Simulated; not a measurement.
HPbNO4:

```
H Pb N O
1.0
     3.85404    0.14384    0.09012
    -0.25320    5.52698    0.16471
    -0.48197   -1.92720    5.72025
H Pb N O
1 1 1 4
Direct
  0.10913 0.65718 0.54463
  0.61029 0.52127 0.15100
  0.91580 0.96263 0.95867
  0.01384 0.13639 0.88084
  0.72398 0.01057 0.12858
  0.00389 0.73732 0.87043
  0.11927 0.59324 0.37651
```

The cell was built by a generator and needn't be a form met in nature.

- Program: an electronic-structure code
- Task: relaxation of cell and atoms
- Functional: r2SCAN
- Dispersion: rVV10
- Potentials or basis: built-in PAW
- Cutoff: 500 eV (not typed: the program's choice for these potentials)
- k mesh: 5 × 4 × 4
- Occupations: fermi-dirac, width 0.05 eV
- Spin: no spin polarisation

At the start: volume 17.65 Å³/atom.

How do energy, volume and symmetry change on relaxing?

It ends after 25 steps and the volume is 14.64 Å³/atom (-17.1 %); space group P1 (No. 1, to 0.05 Å).

Step by step:
| step | energy change (eV) | largest force (eV/Å) | volume (Å³) |
| --- | --- | --- | --- |
| 1 | 0.0000 | 0.6445 | 123.55 |
| 2 | -0.0378 | 0.5217 | 110.80 |
| 3 | -0.0746 | 0.4144 | 114.89 |
| 4 | -0.0807 | 0.0939 | 114.12 |
| 5 | -0.0859 | 0.0975 | 112.73 |
| 6 | -0.0897 | 0.0440 | 111.85 |
| 7 | -0.1002 | 0.2496 | 108.47 |
| 8 | -0.1036 | 0.4732 | 104.97 |
| 9 | -0.1088 | 0.1555 | 105.40 |
| 10 | -0.1099 | 0.0451 | 105.47 |
| 11 | -0.1114 | 0.0594 | 104.37 |
| 12 | -0.1119 | 0.0985 | 104.12 |
| 13 | -0.1125 | 0.0981 | 103.82 |
| 14 | -0.1135 | 0.2012 | 103.06 |
| 15 | -0.1142 | 0.0535 | 103.15 |
| 16 | -0.1147 | 0.0408 | 102.95 |
| 17 | -0.1148 | 0.0266 | 102.87 |
| 18 | -0.1148 | 0.0191 | 102.94 |
| 19 | -0.1149 | 0.0201 | 102.90 |
| 20 | -0.1149 | 0.0048 | 102.87 |
| 21 | -0.1076 | 0.0080 | 102.87 |
| 22 | -0.1078 | 0.0321 | 102.69 |
| 23 | -0.1079 | 0.0292 | 102.58 |
| 24 | -0.1080 | 0.0080 | 102.46 |
| 25 | -0.1078 | 0.0078 | 102.46 |

Final structure:
```
H Pb N O
1.0
     3.80840    0.15905   -0.32749
    -0.23334    5.43299   -0.23696
    -1.07547   -2.32186    5.14302
H Pb N O
1 1 1 4
Cartesian
  0.0219 2.2920 2.7802
  2.0326 2.6417 0.3982
  2.0798 3.1098 4.3536
  -1.1945 -1.4202 4.3414
  2.5978 0.0116 0.4344
  -1.2636 1.8547 4.2838
  0.1825 2.4871 1.8461
```

Caveat: the volume moved by over 15 %; the plane-wave basis is chosen anew once the cell has moved, so the energies of steps on either side of that aren't comparable; the PAW data sets come from PBE, with cores solved anew for the run's functional, which leaves a small shift of forces and pressure.

Time and hardware: the run behind this (7 atoms in its input) took 4.3 min on 8 threads of Intel Xeon Platinum 8375C (Ice Lake), with a peak memory of 1.1 GiB. The command was `dft run input.yaml --threads 8 --pin off --max-ram 20480MiB --backend cpu --events-out ev --progress --plain --runs-dir out`. The host was shared, and the program was a development build.
